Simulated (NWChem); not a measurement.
# C3H5Br; SMILES C(/Br)=C/C

```xyz
9

C     -0.8710     2.1878     0.0000
C      0.5455     1.7325     0.0000
C      1.0083     0.4818     0.0000
Br    -0.0746    -1.0609     0.0000
H     -1.5711     1.3415     0.0000
H     -1.0785     2.8132    -0.8839
H     -1.0785     2.8132     0.8839
H      1.3194     2.5106     0.0000
H      2.0731     0.2436     0.0000
```
Atoms are numbered in this order, from 1.

All runs: NWChem. Geometry optimised at PBE0/def2-SVP; all other runs use it. This build's default masses of Se (78.918 u) and Br (79.917 u) are each other's, which moves their modes by up to 0.6 %.

```tsv
quantity	level	value
solvation free energy (kcal/mol) in n-hexane	PBE0/def2-SVP, SMD	-3.8
−ε(HOMO) (eV)	PBE/def2-SVP	5.79
vertical, lowest excitation, singlet (eV)	CAM-B3LYP/def2-SVPD, TDA	5.92
anisotropy (bohr³), static	CAM-B3LYP/def2-SVPD	?
dipole (D)	PBE0/def2-SVP	?
highest harmonic frequency (cm⁻¹)	PBE0/def2-SVP	?
```

What belongs in the gaps?


- anisotropy (bohr³), static, value: 31.0
- dipole (D), value: 1.62
- highest harmonic frequency (cm⁻¹), value: 3247
